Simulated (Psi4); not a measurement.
# SiH3O4 (SMILES [O][Si](O)(O)O): U-r2SCAN/6-31G(d) (spherical functions)

Aim: the vertical doublet–quartet gap of SiH3O4 at U-r2SCAN/6-31G* (spherical functions), from 2 runs. 

The results are computed with Psi4 1.11.

14 further runs of the same task are left out: 12 that didn't finish, 2 set aside as unsound or not needed.

**1. The molecule**

SiH3O4: 8 atoms, total charge 0, spin state doublet. SMILES: `[O][Si](O)(O)O`. The shape is that of a PBE0-D4/def2-TZVP optimisation. This is one conformer, not always the lowest.

Bond lengths: O1–Si2 1.656 Å, Si2–O3 1.631 Å, Si2–O4 1.622 Å, Si2–O5 1.624 Å, O3–H6 0.959 Å, O4–H7 0.959 Å, O5–H8 0.958 Å. Angles: O1–Si2–O3 102.2°, O1–Si2–O4 107.0°, O1–Si2–O5 116.5°, O3–Si2–O4 116.6°, O3–Si2–O5 108.2°, O4–Si2–O5 106.6°, Si2–O3–H6 117.6°, Si2–O4–H7 116.9°, Si2–O5–H8 118.2°.

**2. Energy and gradient at U-r2SCAN/6-31G(d) (spherical functions)**

Input file job.inp:

```
memory 2200 MB

molecule {
  0 2
  O     -2.67887575     0.46827413     2.25444327
  Si    -0.37000838     0.11092692     0.17196508
  O      2.11101305    -0.12717857     1.98383449
  O     -0.47224256     2.53053225    -1.70585577
  O     -0.50323407    -2.38766896    -1.60570029
  H      2.40259779     1.19619664     3.18740105
  H     -0.17763426     2.21683772    -3.46537977
  H     -0.31180481    -4.00773117    -0.82070806
  units au
  symmetry c1
}

set {
  basis 6-31G*
  reference uks
  puream true
  e_convergence 1e-09
  d_convergence 1e-08
  scf_type pk
  dft_radial_points 99
  dft_spherical_points 590
  maxiter 100
}

e_tot, wfn = gradient('r2scan', return_wfn=True)
oeprop(wfn, 'DIPOLE', 'WIBERG_LOWDIN_INDICES', 'MULLIKEN_CHARGES', title='R2SCAN')
```

Started as:

```console
$ psi4 job.inp job.out -n 1
```

job.out:

```text
[...]
  Running in c1 symmetry.
[...]
  Nuclear repulsion =  257.364163324537003
[...]
  Multiplicity = 2
[...]
  Nalpha       = 25
  Nbeta        = 24
[...]
    Number of basis functions: 80
[...]
   @UKS iter   1:  -591.67914643902827   -2.51575e-01   1.31128e-02 DIIS/ADIIS
[...]
   @UKS iter  19:  -592.08937863974018    1.13687e-13   3.49762e-09 DIIS
[...]
   @S^2 Observed:                7.538580702E-01
[...]
  @UKS Final Energy:  -592.08937863974018
   => Energetics <=
    Nuclear Repulsion Energy =            257.3641633245370031
    One-Electron Energy =               -1330.2529691957768136
    Two-Electron Energy =                 537.2356172908405370
    DFT Exchange-Correlation Energy =     -56.4361900593408805
    Empirical Dispersion Energy =           0.0000000000000000
    VV10 Nonlocal Energy =                  0.0000000000000000
    Total Energy =                       -592.0893786397401755
[...]
  -Total Gradient:
     Atom            X                  Y                   Z
    ------   -----------------  -----------------  -----------------
       1        0.002014472213    -0.000693624755    -0.003742681981
       2        0.009099018930     0.000449863763    -0.003222424749
       3       -0.009570792566     0.008086039427    -0.002419359663
       4        0.001002875587    -0.011882521507    -0.000553731250
       5        0.000345604403     0.001442192957     0.011589662053
       6       -0.000706437012    -0.006552256861    -0.005236020507
       7       -0.001232631578     0.002505477935     0.007834478305
       8       -0.000984634845     0.006589088853    -0.004167962579
[...]
 Multipole Moments:
 ------------------------------------------------------------------------------------
     Multipole            Electronic (a.u.)      Nuclear  (a.u.)        Total (a.u.)
 ------------------------------------------------------------------------------------
 L = 1.  Multiply by 2.5417464519 to convert [e a0] to [Debye]
 Dipole X            :         -0.8022188            1.4672624            0.6650436
 Dipole Y            :          0.2101895           -0.4553827           -0.2451932
 Dipole Z            :          0.6275590           -0.8352359           -0.2076769
 Magnitude           :                                                    0.7386016
[...]
  Mulliken Charges: (a.u.)
   Center  Symbol    Alpha    Beta     Spin     Total
       1     O     4.65182  3.72296  0.92886 -0.37478
       2    SI     6.39475  6.44323 -0.04848  1.16202
       3     O     4.39676  4.30952  0.08724 -0.70628
       4     O     4.37431  4.34059  0.03373 -0.71490
       5     O     4.36960  4.36706  0.00254 -0.73666
       6     H     0.26974  0.27251 -0.00276  0.45775
       7     H     0.27064  0.27185 -0.00121  0.45751
       8     H     0.27237  0.27228  0.00009  0.45535
   Total alpha = 25.00000, Total beta = 24.00000, Total charge = -0.00000
[...]
```

It took 98 s on 1 thread of Intel Xeon Platinum 8375C at 2.90GHz (Ice Lake), shared host; peak memory 1.4 GiB.

**3. The quartet: the energy at U-r2SCAN/6-31G(d) (spherical functions)**

Input file job.in:

```
memory 2200 MB

molecule {
  0 4
  O     -2.67887575     0.46827413     2.25444327
  Si    -0.37000838     0.11092692     0.17196508
  O      2.11101305    -0.12717857     1.98383449
  O     -0.47224256     2.53053225    -1.70585577
  O     -0.50323407    -2.38766896    -1.60570029
  H      2.40259779     1.19619664     3.18740105
  H     -0.17763426     2.21683772    -3.46537977
  H     -0.31180481    -4.00773117    -0.82070806
  units au
  symmetry c1
}

set globals {
  basis                6-31G*
  reference            uks
  puream               true
  e_convergence        1e-09
  d_convergence        1e-08
  scf_type             pk
  dft_radial_points    99
  dft_spherical_points 590
  maxiter              100
}

e, wfn = energy('r2scan', return_wfn=True)
oeprop(wfn, 'LOWDIN_CHARGES', 'MULLIKEN_CHARGES', 'MAYER_INDICES')
```

Started as:

```console
$ psi4 -n 1 job.in job.out
```

job.out:

```text
[...]
  Running in c1 symmetry.
[...]
  Nuclear repulsion =  257.364163324537003
[...]
  Multiplicity = 4
[...]
  Nalpha       = 26
  Nbeta        = 23
[...]
    Number of basis functions: 80
[...]
   @UKS iter   1:  -591.27797323299933    1.49598e-01   1.40242e-02 ADIIS/DIIS
[...]
   @UKS iter  29:  -591.80540317068994   -2.95586e-12   6.18591e-09 DIIS
[...]
   @S^2 Observed:                3.761826678E+00
[...]
    Orbital Energies [Eh]
    ---------------------
    Alpha Occupied:
       1A    -65.922379     2A    -19.113609     3A    -19.040671
       4A    -19.030812     5A    -19.018419     6A     -5.291966
       7A     -3.634302     8A     -3.633913     9A     -3.633753
      10A     -1.060454    11A     -1.026543    12A     -1.022105
      13A     -1.011978    14A     -0.588547    15A     -0.544165
      16A     -0.533434    17A     -0.462626    18A     -0.451825
      19A     -0.416175    20A     -0.402542    21A     -0.380973
      22A     -0.374624    23A     -0.372269    24A     -0.354924
      25A     -0.345993    26A     -0.024098
    Alpha Virtual:
[...]
  @UKS Final Energy:  -591.80540317068994
   => Energetics <=
    Nuclear Repulsion Energy =            257.3641633245370031
    One-Electron Energy =               -1328.0894402800458920
    Two-Electron Energy =                 535.1751276744425923
    DFT Exchange-Correlation Energy =     -56.2552538896236456
    Empirical Dispersion Energy =           0.0000000000000000
    VV10 Nonlocal Energy =                  0.0000000000000000
    Total Energy =                       -591.8054031706899423
[...]
 Multipole Moments:
 ------------------------------------------------------------------------------------
     Multipole            Electronic (a.u.)      Nuclear  (a.u.)        Total (a.u.)
 ------------------------------------------------------------------------------------
 L = 1.  Multiply by 2.5417464519 to convert [e a0] to [Debye]
 Dipole X            :         -1.4427607            1.4672624            0.0245017
 Dipole Y            :          0.2642051           -0.4553827           -0.1911775
 Dipole Z            :          0.7520178           -0.8352359           -0.0832181
 Magnitude           :                                                    0.2099391
[...]
  Mulliken Charges: (a.u.)
   Center  Symbol    Alpha    Beta     Spin     Total
       1     O     4.70009  3.44720  1.25289 -0.14729
       2    SI     6.85409  6.42646  0.42763  0.71945
       3     O     4.37959  4.06340  0.31619 -0.44300
       4     O     4.37396  4.12765  0.24630 -0.50161
       5     O     4.36062  4.19130  0.16931 -0.55192
       6     H     0.49358  0.24306  0.25052  0.26336
       7     H     0.42214  0.24760  0.17454  0.33026
       8     H     0.41593  0.25332  0.16261  0.33075
   Total alpha = 26.00000, Total beta = 23.00000, Total charge = -0.00000
[...]
```

Run time: 2.2 min. Hardware: 1 thread of Intel Xeon Platinum 8375C at 2.90GHz (Ice Lake), shared host; peak memory 1.4 GiB.

**4. Summary of results**

At U-r2SCAN/6-31G* (spherical functions):

```
                                        quantity          value
                           doublet: total energy  -592.08938 Eh
                          doublet: dipole moment         1.88 D
     doublet: HOMO energy (highest over α and β)       -7.22 eV
      doublet: LUMO energy (lowest over α and β)       -5.28 eV
                                   doublet: ⟨S²⟩          0.754
               doublet: largest force on an atom     0.656 eV/Å
                           quartet: total energy  -591.80540 Eh
                          quartet: dipole moment         0.53 D
     quartet: HOMO energy (highest over α and β)       -0.66 eV
                                   quartet: ⟨S²⟩          3.762
vertical energy of the quartet above the doublet       7.727 eV
```

**Reading.** At this shape the quartet lies 7.73 eV (178 kcal/mol) above the doublet. The largest force (doublet) is 0.66 eV/Å: the shape isn't a stationary point for this species at this level. Mulliken charges (doublet) run from -0.74 on O5 to +1.16 on Si2; they depend strongly on the basis. Mulliken charges (quartet) run from -0.55 on O5 to +0.72 on Si2; they depend strongly on the basis.
